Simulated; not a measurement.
# Bi2Pd: the cost of one run

Program: an electronic-structure code. Level of theory: DFT PBEsol, scalar-relativistic, plane waves, PAW. These are calculated values, not measurements.

1 further run of the same task is left out (it didn't finish).

### 1 The system as given

Symmetry: C2/m, No. 12, monoclinic system. Conventional cell: a = 12.740 Å, b = 4.250 Å, c = 5.665 Å, α = 90.00°, β = 102.58°, γ = 90.00°. Bi (site symmetry m) is surrounded by 4 Pd at 2.77 to 3.15 Å. Around Bi (site symmetry m) lie 3 Pd at 2.84 to 2.95 Å. Pd (site symmetry m) has 7 Bi at 2.77 to 3.15 Å and 2 Pd at 2.92 Å as nearest neighbours.

As a file:

```xyz
6
Lattice="6.3700 -2.1250 0.0000 6.3700 2.1250 0.0000 -1.2338 0.0000 5.5290" Properties=species:S:1:pos:R:3 pbc="T T T"
Bi    1.5914    0.0000    1.7748
Bi    9.9148    0.0000    3.7542
Bi    6.3561    0.0000    4.4011
Bi    5.1501    0.0000    1.1279
Pd    1.8675    0.0000    4.5338
Pd    9.6387    0.0000    0.9952
```

The structure comes from the Crystallography Open Database.

(A quick probe on a coarse mesh, which set the mesh and smearing, is not shown.)

### 3 Reference: the cell as listed

input.yaml

```yaml
crystal:
  lattice:
    - [6.37, -2.125, 0.0]
    - [6.37, 2.125, 0.0]
    - [-1.23385, 0.0, 5.529]
  atoms:
    - { symbol: Bi, position: [0.156, 0.156, 0.321] }
    - { symbol: Bi, position: [0.844, 0.844, 0.679] }
    - { symbol: Bi, position: [0.576, 0.576, 0.796] }
    - { symbol: Bi, position: [0.424, 0.424, 0.204] }
    - { symbol: Pd, position: [0.226, 0.226, 0.82] }
    - { symbol: Pd, position: [0.774, 0.774, 0.18] }
basis:
  ecutwfc: 420
kpoints:
  mp_grid: { grid: [10, 10, 6] }
hamiltonian:
  xc: pbesol
scf:
  occupations: { method: gaussian, width: 0.1 }
output:
  forces: true
  stress: true
  eigenvalues: true
  populations: true
  write_density: true
  write_potential: true
  elf: true
  volumetric_format: npy
```

Run with:

```console
$ dft run input.yaml --threads 1 --pin off --max-ram 1331MiB --backend cpu --events-out ev --progress --plain --runs-dir out
```

What time and memory should one allow on 1 thread of an Arm CPU, shared host?

About 3.5 min, with a peak of 1.1 GiB.
